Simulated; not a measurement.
# FH₅OSSi₂: two torsions

How does the energy of FH5OSSi2, SMILES O[Si](F)([SiH3])S change over two coordinates at once? A grid of runs gives the map.

Program: an electronic-structure code. Level of theory: RKS PBE0-D4/def2-SVP. These are calculated values, not measurements.

### Step 1. The starting structure

10 atoms, charge 0, spin multiplicity 1.

Atoms are counted from 1 here; the program's logs count them from 0.

Bond lengths: O1–Si2 1.665 Å, O1–H6 0.975 Å, Si2–F3 1.645 Å, Si2–Si4 2.338 Å, Si2–S5 2.162 Å, Si4–H7 1.504 Å, Si4–H8 1.504 Å, Si4–H9 1.504 Å, S5–H10 1.363 Å. Angles: Si2–O1–H6 115.5°, O1–Si2–F3 111.4°, O1–Si2–Si4 107.7°, O1–Si2–S5 108.8°, F3–Si2–Si4 108.8°, F3–Si2–S5 106.2°, Si4–Si2–S5 114.0°, Si2–Si4–H7 108.4°, Si2–Si4–H8 108.9°, Si2–Si4–H9 111.6°, H7–Si4–H8 109.1°, H7–Si4–H9 109.2°, H8–Si4–H9 109.7°, Si2–S5–H10 92.6°.

As a file:

```
atom    x (Å)    y (Å)    z (Å)
  O1  -1.8934   0.3281   0.6514
 Si2  -0.2571   0.0211   0.6309
  F3   0.5423   0.9500   1.7286
 Si4   0.5348   0.5325  -1.5085
  S5   0.0744  -2.0320   1.2235
  H6  -2.3685   0.0192   1.4454
  H7   2.0145   0.2638  -1.5451
  H8  -0.1508  -0.3582  -2.5071
  H9   0.2855   1.9734  -1.8609
 H10   1.3013  -1.7492   1.7448
```

This geometry comes from a loose relaxation at PBE in a small basis, which is not shown.

### Step 2. The minimum at this level

The input, input.yaml:

```yaml
crystal:
  periodic: [false, false, false]
  atoms:
    - { symbol: O, position_ang: [-1.893414, 0.328122, 0.651441] }
    - { symbol: Si, position_ang: [-0.257079, 0.021052, 0.630853] }
    - { symbol: F, position_ang: [0.542336, 0.949997, 1.72855] }
    - { symbol: Si, position_ang: [0.534769, 0.532512, -1.508538] }
    - { symbol: S, position_ang: [0.074409, -2.031988, 1.223537] }
    - { symbol: H, position_ang: [-2.368493, 0.019235, 1.445423] }
    - { symbol: H, position_ang: [2.014535, 0.263811, -1.545077] }
    - { symbol: H, position_ang: [-0.150834, -0.358184, -2.507148] }
    - { symbol: H, position_ang: [0.285542, 1.973425, -1.860919] }
    - { symbol: H, position_ang: [1.301328, -1.74918, 1.744778] }
basis:
  gaussian: { orbitals: def2-SVP }
hamiltonian:
  xc: pbe0
  dispersion: d4
output:
  forces: true
relax:
  f_tol: 0.003
  max_steps: 120
```

Run with:

```sh
$ dft run input.yaml --threads 1 --pin off --max-ram 2560MiB --backend cpu --events-out ev --progress --plain --runs-dir out
```

Log:

```text
Warning: RAYON_NUM_THREADS=1 ignored (pool sized by the plan → 1); use --threads N
The last accepted step is kept in <dir> (removed where the run ends without a failure and the disk answers)
Engine: dft, aarch64-unknown-linux-gnu
Functional definition: PBE0
  parameter a = 0.25
  parameter kappa = 0.804
  parameter beta = 0.06672455060314922
  exchange = (1 - a)*pbe_x(kappa = kappa, mu = beta*pi^2/3) + a*exact_x
  correlation = pbe_c(beta = beta)
1070 factors; integrals over basis functions are off by at most 3.6e-4 eV
mean field evaluation 1: about -31407.6297 eV, gradient 5.2e1 eV
mean field evaluation 2: about -31400.5057 eV, gradient 8.2e1 eV
mean field evaluation 4: about -31412.1739 eV, gradient 3.0e0 eV
mean field evaluation 8: about -31412.1887 eV, gradient 4.1e-2 eV
mean field -31412.18866160 eV, -1154.3766413677 hartree, gradient 1.9e-5 eV, S^2 0.000000; 0 other end points of the search recorded, 0 dependent functions left out
the calculation of the forces begins
reference -31412.18868787 eV, -1154.3766423330 hartree; 33, 33 occupied and 74, 74 virtual orbitals, 1070 factors
relax step   1: F+E_penalty+E_count = -31412.41615879 eV  Δ(F+E_penalty+E_count) = +0.000e0 eV  max|allowed force component| = 5.173e-1 eV/Å  Δτ_max = 0.0000 Å  (24 SCF iters, accepted)
these checks for a lower state are left out or cut short: starts, cluster_reference, orbital_swaps, neighbouring_geometries, increment
1070 factors; integrals over basis functions are off by at most 3.5e-4 eV
mean field evaluation 16: about -31412.1917 eV, gradient 2.2e0 eV
mean field -31412.20314522 eV, -1154.3771736307 hartree, gradient 1.7e-5 eV, S^2 0.000000; 0 other end points of the search recorded, 0 dependent functions left out
the calculation of the forces begins
reference -31412.20317142 eV, -1154.3771745935 hartree; 33, 33 occupied and 74, 74 virtual orbitals, 1070 factors
relax step   2: F+E_penalty+E_count = -31412.43130255 eV  Δ(F+E_penalty+E_count) = -1.514e-2 eV  max|allowed force component| = 3.279e-1 eV/Å  Δτ_max = 0.0294 Å  (24 SCF iters, accepted)
these checks for a lower state are left out or cut short: starts, cluster_reference, orbital_swaps, neighbouring_geometries, increment
1070 factors; integrals over basis functions are off by at most 3.5e-4 eV
mean field -31412.20770749 eV, -1154.3773412912 hartree, gradient 1.5e-5 eV, S^2 0.000000; 0 other end points of the search recorded, 0 dependent functions left out
the calculation of the forces begins
reference -31412.20773368 eV, -1154.3773422537 hartree; 33, 33 occupied and 74, 74 virtual orbitals, 1070 factors
relax step   3: F+E_penalty+E_count = -31412.43621106 eV  Δ(F+E_penalty+E_count) = -4.909e-3 eV  max|allowed force component| = 1.543e-1 eV/Å  Δτ_max = 0.0215 Å  (25 SCF iters, accepted)
these checks for a lower state are left out or cut short: starts, cluster_reference, orbital_swaps, neighbouring_geometries, increment
1070 factors; integrals over basis functions are off by at most 3.5e-4 eV
mean field -31412.20852623 eV, -1154.3773713791 hartree, gradient 2.5e-5 eV, S^2 0.000000; 0 other end points of the search recorded, 0 dependent functions left out
the calculation of the forces begins
reference -31412.20855243 eV, -1154.3773723422 hartree; 33, 33 occupied and 74, 74 virtual orbitals, 1070 factors
relax step   4: F+E_penalty+E_count = -31412.43697630 eV  Δ(F+E_penalty+E_count) = -7.652e-4 eV  max|allowed force component| = 8.561e-2 eV/Å  Δτ_max = 0.0056 Å  (22 SCF iters, accepted)
these checks for a lower state are left out or cut short: starts, cluster_reference, orbital_swaps, neighbouring_geometries, increment
1070 factors; integrals over basis functions are off by at most 3.5e-4 eV
mean field evaluation 32: about -31412.2045 eV, gradient 1.2e0 eV
mean field -31412.20885133 eV, -1154.3773833263 hartree, gradient 3.1e-5 eV, S^2 0.000000; 0 other end points of the search recorded, 0 dependent functions left out
the calculation of the forces begins
reference -31412.20887756 eV, -1154.3773842905 hartree; 33, 33 occupied and 74, 74 virtual orbitals, 1070 factors
relax step   5: F+E_penalty+E_count = -31412.43728245 eV  Δ(F+E_penalty+E_count) = -3.062e-4 eV  max|allowed force component| = 1.432e-1 eV/Å  Δτ_max = 0.0244 Å  (23 SCF iters, accepted)
these checks for a lower state are left out or cut short: starts, cluster_reference, orbital_swaps, neighbouring_geometries, increment
1070 factors; integrals over basis functions are off by at most 3.5e-4 eV
mean field -31412.20936130 eV, -1154.3774020676 hartree, gradient 2.2e-5 eV, S^2 0.000000; 0 other end points of the search recorded, 0 dependent functions left out
the calculation of the forces begins
reference -31412.20938754 eV, -1154.3774030319 hartree; 33, 33 occupied and 74, 74 virtual orbitals, 1070 factors
relax step   6: F+E_penalty+E_count = -31412.43780556 eV  Δ(F+E_penalty+E_count) = -5.231e-4 eV  max|allowed force component| = 2.816e-2 eV/Å  Δτ_max = 0.0098 Å  (22 SCF iters, accepted)
these checks for a lower state are left out or cut short: starts, cluster_reference, orbital_swaps, neighbouring_geometries, increment
1070 factors; integrals over basis functions are off by at most 3.5e-4 eV
mean field -31412.20939157 eV, -1154.3774031801 hartree, gradient 2.2e-5 eV, S^2 0.000000; 0 other end points of the search recorded, 0 dependent functions left out
the calculation of the forces begins
reference -31412.20941782 eV, -1154.3774041445 hartree; 33, 33 occupied and 74, 74 virtual orbitals, 1070 factors
relax step   7: F+E_penalty+E_count = -31412.43785085 eV  Δ(F+E_penalty+E_count) = -4.528e-5 eV  max|allowed force component| = 8.988e-3 eV/Å  Δτ_max = 0.0054 Å  (21 SCF iters, accepted)
these checks for a lower state are left out or cut short: starts, cluster_reference, orbital_swaps, neighbouring_geometries, increment
1070 factors; integrals over basis functions are off by at most 3.5e-4 eV
mean field -31412.20938577 eV, -1154.3774029667 hartree, gradient 2.5e-5 eV, S^2 0.000000; 0 other end points of the search recorded, 0 dependent functions left out
the calculation of the forces begins
reference -31412.20941201 eV, -1154.3774039311 hartree; 33, 33 occupied and 74, 74 virtual orbitals, 1070 factors
relax step   8: F+E_penalty+E_count = -31412.43787221 eV  Δ(F+E_penalty+E_count) = -2.136e-5 eV  max|allowed force component| = 6.960e-3 eV/Å  Δτ_max = 0.0058 Å  (21 SCF iters, accepted)
these checks for a lower state are left out or cut short: starts, cluster_reference, orbital_swaps, neighbouring_geometries, increment
1070 factors; integrals over basis functions are off by at most 3.5e-4 eV
mean field -31412.20937991 eV, -1154.3774027515 hartree, gradient 2.6e-5 eV, S^2 0.000000; 0 other end points of the search recorded, 0 dependent functions left out
the calculation of the forces begins
reference -31412.20940615 eV, -1154.3774037157 hartree; 33, 33 occupied and 74, 74 virtual orbitals, 1070 factors
relax step   9: F+E_penalty+E_count = -31412.43788812 eV  Δ(F+E_penalty+E_count) = -1.591e-5 eV  max|allowed force component| = 7.742e-3 eV/Å  Δτ_max = 0.0068 Å  (21 SCF iters, accepted)
these checks for a lower state are left out or cut short: starts, cluster_reference, orbital_swaps, neighbouring_geometries, increment
1070 factors; integrals over basis functions are off by at most 3.5e-4 eV
mean field evaluation 64: about -31412.2094 eV, gradient 4.6e-4 eV
mean field -31412.20937104 eV, -1154.3774024256 hartree, gradient 1.6e-5 eV, S^2 0.000000; 0 other end points of the search recorded, 0 dependent functions left out
the calculation of the forces begins
reference -31412.20939728 eV, -1154.3774033899 hartree; 33, 33 occupied and 74, 74 virtual orbitals, 1070 factors
relax step  10: F+E_penalty+E_count = -31412.43790080 eV  Δ(F+E_penalty+E_count) = -1.268e-5 eV  max|allowed force component| = 5.540e-3 eV/Å  Δτ_max = 0.0093 Å  (22 SCF iters, accepted)
these checks for a lower state are left out or cut short: starts, cluster_reference, orbital_swaps, neighbouring_geometries, increment
1070 factors; integrals over basis functions are off by at most 3.5e-4 eV
mean field -31412.20936510 eV, -1154.3774022072 hartree, gradient 2.0e-5 eV, S^2 0.000000; 0 other end points of the search recorded, 0 dependent functions left out
the calculation of the forces begins
reference -31412.20939134 eV, -1154.3774031715 hartree; 33, 33 occupied and 74, 74 virtual orbitals, 1070 factors
relax step  11: F+E_penalty+E_count = -31412.43790349 eV  Δ(F+E_penalty+E_count) = -2.687e-6 eV  max|allowed force component| = 3.588e-3 eV/Å  Δτ_max = 0.0051 Å  (21 SCF iters, accepted)
these checks for a lower state are left out or cut short: starts, cluster_reference, orbital_swaps, neighbouring_geometries, increment
1070 factors; integrals over basis functions are off by at most 3.5e-4 eV
mean field -31412.20936595 eV, -1154.3774022385 hartree, gradient 2.6e-5 eV, S^2 0.000000; 0 other end points of the search recorded, 0 dependent functions left out
the calculation of the forces begins
reference -31412.20939219 eV, -1154.3774032028 hartree; 33, 33 occupied and 74, 74 virtual orbitals, 1070 factors
relax step  12: F+E_penalty+E_count = -31412.43790645 eV  Δ(F+E_penalty+E_count) = -2.959e-6 eV  max|allowed force component| = 2.388e-3 eV/Å  Δτ_max = 0.0015 Å  (18 SCF iters, accepted)
1070 factors; integrals over basis functions are off by at most 3.5e-4 eV
mean field -31412.20936595 eV, -1154.3774022385 hartree, gradient 2.6e-5 eV, S^2 0.000000; 1 other end points of the search recorded, 0 dependent functions left out
the calculation of the forces begins
reference -31412.20939219 eV, -1154.3774032028 hartree; 33, 33 occupied and 74, 74 virtual orbitals, 1070 factors
Total energy: -31412.43793269 eV, -1154.3858019111 hartree
Atom 0 at    -1.883152     0.313123     0.657059 Å, force    -0.001385     0.000426    -0.000993 eV/Å
Atom 1 at    -0.262425     0.020133     0.628286 Å, force    -0.000563    -0.001779    -0.002097 eV/Å
Atom 2 at     0.517465     0.947425     1.716771 Å, force     0.000647     0.000675     0.001709 eV/Å
Atom 3 at     0.536556     0.526080    -1.500092 Å, force    -0.000031    -0.000585     0.000177 eV/Å
Atom 4 at     0.076022    -2.010033     1.230074 Å, force     0.002388     0.001640     0.000311 eV/Å
Atom 5 at    -2.371206     0.040980     1.442293 Å, force     0.000166     0.000301     0.000898 eV/Å
Atom 6 at     2.005994     0.255742    -1.528782 Å, force    -0.000265    -0.000043    -0.000331 eV/Å
Atom 7 at    -0.144129    -0.356899    -2.493464 Å, force     0.000258     0.000488     0.000283 eV/Å
Atom 8 at     0.291338     1.958438    -1.845548 Å, force     0.000168    -0.000456     0.000459 eV/Å
Atom 9 at     1.316636    -1.746186     1.696303 Å, force    -0.001383    -0.000667    -0.000416 eV/Å
Dipole moment:    -0.026939    -0.073006     0.081455 e Å
```

Run time: 68 s. Hardware: 1 thread of Arm Neoverse V2, shared host; peak memory 0.24 GiB.

Step by step:

```
step  energy from step 1 (eV)  largest force component (eV/Å)
   1                   0.0000                          0.5173
   2                  -0.0151                          0.3279
   3                  -0.0201                          0.1543
   4                  -0.0208                          0.0856
   5                  -0.0211                          0.1432
   6                  -0.0216                          0.0282
   7                  -0.0217                          0.0090
   8                  -0.0217                          0.0070
   9                  -0.0217                          0.0077
  10                  -0.0217                          0.0055
  11                  -0.0217                          0.0036
  12                  -0.0217                          0.0024
```

Close pairs (by a distance rule), those that changed most:

```
  bond  before (Å)  after (Å)  change (Å)
Si2–S5       2.162      2.144      -0.018
O1–Si2       1.665      1.647      -0.018
Si2–F3       1.645      1.629      -0.017
 O1–H6       0.975      0.964      -0.012
S5–H10       1.363      1.351      -0.011
Si4–H9       1.504      1.494      -0.010
Si4–H8       1.504      1.493      -0.010
Si4–H7       1.504      1.494      -0.010
```

### Step 3. The grid

First coordinate, dihedral H6–O1–Si2–Si4: 10 values from −180 to 144 °, periodic. Second coordinate, dihedral Si4–Si2–S5–H10: 10 values from −180 to 144 °, periodic.

Nothing else is relaxed (all other coordinates rigid). Energies count from the relaxed molecule at the same level. Points are written as (first, second).

Below, 3 of the grid's runs; all are launched alike.

### Step 4. Grid point (−180°, 0°)

The input, input.yaml:

```yaml
crystal:
  periodic: [false, false, false]
  atoms:
    - { symbol: O, position_ang: [-1.883152, 0.313123, 0.657059] }
    - { symbol: Si, position_ang: [-0.262425, 0.020133, 0.628286] }
    - { symbol: F, position_ang: [0.491885, 0.793091, 1.847487] }
    - { symbol: Si, position_ang: [0.587677, 0.798595, -1.39549] }
    - { symbol: S, position_ang: [0.059964, -2.07287, 0.965435] }
    - { symbol: H, position_ang: [-2.371206, 0.04098, 1.442293] }
    - { symbol: H, position_ang: [2.057174, 0.528641, -1.424775] }
    - { symbol: H, position_ang: [-0.0697, 0.056663, -2.512254] }
    - { symbol: H, position_ang: [0.351896, 2.264902, -1.555096] }
    - { symbol: H, position_ang: [0.701534, -2.242411, -0.211745] }
basis:
  gaussian: { orbitals: def2-SVP }
hamiltonian:
  xc: pbe0
  dispersion: d4
output:
  forces: true
```

Run with:

```sh
$ dft run input.yaml --threads 1 --pin off --max-ram 2560MiB --backend cpu --events-out ev --progress --plain --runs-dir out
```

Log:

```text
Warning: RAYON_NUM_THREADS=1 ignored (pool sized by the plan → 1); use --threads N
Engine: dft, aarch64-unknown-linux-gnu
Functional definition: PBE0
  parameter a = 0.25
  parameter kappa = 0.804
  parameter beta = 0.06672455060314922
  exchange = (1 - a)*pbe_x(kappa = kappa, mu = beta*pi^2/3) + a*exact_x
  correlation = pbe_c(beta = beta)
1007 factors; integrals over basis functions are off by at most 1.2e-3 eV
mean field evaluation 1: about -31407.4432 eV, gradient 5.2e1 eV
mean field evaluation 2: about -31401.0337 eV, gradient 8.0e1 eV
mean field evaluation 4: about -31412.0204 eV, gradient 2.8e0 eV
mean field evaluation 8: about -31412.0980 eV, gradient 1.4e-1 eV
mean field evaluation 16: about -31412.0981 eV, gradient 2.6e-5 eV
mean field -31412.09809268 eV, -1154.3733130211 hartree, gradient 2.6e-5 eV, S^2 0.000000; 0 other end points of the search recorded, 0 dependent functions left out
the calculation of the forces begins
reference -31412.09811833 eV, -1154.3733139638 hartree; 33, 33 occupied and 74, 74 virtual orbitals, 1007 factors
Total energy: -31412.32879649 eV, -1154.3817912299 hartree
Atom 0 at    -1.883152     0.313123     0.657059 Å, force    -0.023968     0.294156     0.196267 eV/Å
Atom 1 at    -0.262425     0.020133     0.628286 Å, force     0.096155    -0.184621    -0.059897 eV/Å
Atom 2 at     0.491885     0.793091     1.847487 Å, force    -0.196300     0.059331     0.000190 eV/Å
Atom 3 at     0.587677     0.798595    -1.395490 Å, force     0.026227     0.013757    -0.052121 eV/Å
Atom 4 at     0.059964    -2.072870     0.965435 Å, force     0.171119    -0.103834    -0.054646 eV/Å
Atom 5 at    -2.371206     0.040980     1.442293 Å, force    -0.047965    -0.008648    -0.057329 eV/Å
Atom 6 at     2.057174     0.528641    -1.424775 Å, force    -0.001317    -0.013701    -0.011920 eV/Å
Atom 7 at    -0.069700     0.056663    -2.512254 Å, force     0.007702    -0.009344    -0.018935 eV/Å
Atom 8 at     0.351896     2.264902    -1.555096 Å, force    -0.017672    -0.024599     0.033191 eV/Å
Atom 9 at     0.701534    -2.242411    -0.211745 Å, force    -0.013981    -0.022497     0.025199 eV/Å
Dipole moment:    -0.111867    -0.059019    -0.171272 e Å
```

Run time: 4.9 s. Hardware: 1 thread of Arm Neoverse V2, shared host; peak memory 0.21 GiB.

That is 10.5 kJ/mol from the zero.

### Step 5. Grid point (−180°, 72°)

Changes to input.yaml since step 4:

```diff
@@ -12,3 +12,3 @@
     - { symbol: H, position_ang: [0.351896, 2.264902, -1.555096] }
-    - { symbol: H, position_ang: [0.701534, -2.242411, -0.211745] }
+    - { symbol: H, position_ang: [1.384308, -1.912841, 1.181331] }
 basis:
```

Run with:

```sh
$ dft run input.yaml --threads 1 --pin off --max-ram 2560MiB --backend cpu --events-out ev --progress --plain --runs-dir out
```

Log:

```text
Warning: RAYON_NUM_THREADS=1 ignored (pool sized by the plan → 1); use --threads N
Engine: dft, aarch64-unknown-linux-gnu
Functional definition: PBE0
  parameter a = 0.25
  parameter kappa = 0.804
  parameter beta = 0.06672455060314922
  exchange = (1 - a)*pbe_x(kappa = kappa, mu = beta*pi^2/3) + a*exact_x
  correlation = pbe_c(beta = beta)
1007 factors; integrals over basis functions are off by at most 1.2e-3 eV
mean field evaluation 1: about -31407.6046 eV, gradient 5.2e1 eV
mean field evaluation 2: about -31401.2321 eV, gradient 7.9e1 eV
mean field evaluation 4: about -31412.1279 eV, gradient 2.6e0 eV
mean field evaluation 8: about -31412.2036 eV, gradient 1.5e-1 eV
mean field evaluation 16: about -31412.2036 eV, gradient 2.8e-5 eV
mean field -31412.20361823 eV, -1154.3771910137 hartree, gradient 2.8e-5 eV, S^2 0.000000; 0 other end points of the search recorded, 0 dependent functions left out
the calculation of the forces begins
reference -31412.20364438 eV, -1154.3771919747 hartree; 33, 33 occupied and 74, 74 virtual orbitals, 1007 factors
Total energy: -31412.43258057 eV, -1154.3856052245 hartree
Atom 0 at    -1.883152     0.313123     0.657059 Å, force     0.010480     0.004136     0.063328 eV/Å
Atom 1 at    -0.262425     0.020133     0.628286 Å, force     0.058468    -0.059933     0.009695 eV/Å
Atom 2 at     0.491885     0.793091     1.847487 Å, force    -0.027262     0.050501    -0.014149 eV/Å
Atom 3 at     0.587677     0.798595    -1.395490 Å, force    -0.009160    -0.014313    -0.014311 eV/Å
Atom 4 at     0.059964    -2.072870     0.965435 Å, force    -0.027569     0.024503    -0.063512 eV/Å
Atom 5 at    -2.371206     0.040980     1.442293 Å, force    -0.018505    -0.007248    -0.014463 eV/Å
Atom 6 at     2.057174     0.528641    -1.424775 Å, force     0.004755    -0.003383    -0.001816 eV/Å
Atom 7 at    -0.069700     0.056663    -2.512254 Å, force     0.004547     0.005099    -0.000638 eV/Å
Atom 8 at     0.351896     2.264902    -1.555096 Å, force     0.002760    -0.001452     0.007047 eV/Å
Atom 9 at     1.384308    -1.912841     1.181331 Å, force     0.001486     0.002089     0.028819 eV/Å
Dipole moment:    -0.018084    -0.049423     0.041689 e Å
```

It took 4.6 s on 1 thread of Arm Neoverse V2, shared host; peak memory 0.21 GiB.

On the map this point reads 0.5 kJ/mol.

[end of part 1 of 2]
